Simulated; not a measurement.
# MoRu3: a trial structure relaxed

Where does this trial cell of MoRu3 go when cell and atoms are let free?

Program: an electronic-structure code. Level of theory: DFT PBE, scalar-relativistic, plane waves, PAW. These are calculated values, not measurements.

## 1. The system as given

Symmetry: Pmmm, No. 47, orthorhombic system. The conventional cell has a = 3.103 Å, b = 3.283 Å, c = 5.705 Å, α = 90.00°, β = 90.00°, γ = 90.00°. Mo (site symmetry mmm) is surrounded by 4 Ru at 2.26 Å. Ru (site symmetry mm2) has 2 Ru at 1.90 to 1.91 Å in its first shell of neighbours. Ru (site symmetry mmm) has 2 Ru at 1.90 Å and 4 Mo at 2.26 Å in its first shell of neighbours.

As a file:

```
Mo Ru
1.0
     3.10282    0.00000    0.00000
     0.00000    3.28272    0.00000
     0.00000    0.00000    5.70467
Mo Ru
1 3
Cartesian
  1.5514 1.6414 2.8523
  0.0000 0.0000 0.9543
  0.0000 0.0000 4.7503
  0.0000 0.0000 2.8523
```

Recipe of the guess: random cell by space group and Wyckoff sites (Pmmm, No. 47). Its size is a rough estimate.

## 2. Probe: one point on a coarse mesh

input.yaml

```yaml
crystal:
  lattice:
    - [3.10282275, 0.0, 0.0]
    - [0.0, 3.28271668, 0.0]
    - [0.0, 0.0, 5.70466514]
  atoms:
    - { symbol: Mo, position: [0.5, 0.5, 0.5] }
    - { symbol: Ru, position: [0.0, 0.0, 0.16728941] }
    - { symbol: Ru, position: [0.0, 0.0, 0.83271059] }
    - { symbol: Ru, position: [0.0, 0.0, 0.5] }
basis:
  ecutwfc: 420
kpoints:
  mp_grid: { grid: [6, 6, 4] }
hamiltonian:
  xc: pbe
scf:
  occupations: { method: gaussian, width: 0.1 }
  lower_state_search: "off"
output:
  forces: true
  stress: true
  eigenvalues: true
```

On the command line:

```sh
$ dft run input.yaml --threads 1 --pin off --max-ram 2560MiB --backend cpu --events-out ev --progress --plain --runs-dir out
```

Log (excerpt; [...] marks lines left out):

```text
[...]
SCF converged after 9 iterations
Free energy (F): -22575.247485 eV
[...]
E sigma→0 (E₀):  -22575.239359 eV
Entropy (-TS):   -0.016252 eV (-4.063 meV/atom)
Fermi energy:    22.373703 eV
[...]
--- Forces (eV/Å), atoms counted from 1 ---
  atom   1  Mo     0.00000000    -0.00000000     0.00000000
  atom   2  Ru     0.00000000     0.00000000    -5.55876873
  atom   3  Ru    -0.00000000    -0.00000000     5.55876873
  atom   4  Ru    -0.00000000     0.00000000     0.00000000
[...]
--- Stress (GPa, compression-positive) ---
       61.882330      -0.000000      -0.000000
       -0.000000      64.705120      -0.000000
       -0.000000      -0.000000     279.557244
  P = ⅓ Tr σ = 135.3816 GPa (1353.816 kbar)
--- Band table (eV; the first three rows and the last of 48) ---
[...]
```


The probe gives pressure 135.4 GPa, largest force 5.56 eV/Å, gap on this mesh none (metal). A guess like this is first relaxed loosely on the coarse mesh.

(Continued in part 2 of 3.)

Timing: 5 of the runs behind this (inputs of 4 atoms) took 4.8 s to 2.8 min of wall time each (median 40 s), on one thread of Arm Neoverse V2. Of these: PBE single point (2 runs), 4.8 to 28 s each; PBE cell relaxation (2 runs), 2 to 2.8 min each. The times give a sense of scale, and aren't a controlled comparison. The hosts were shared, so the times are rough. The program was a development build.
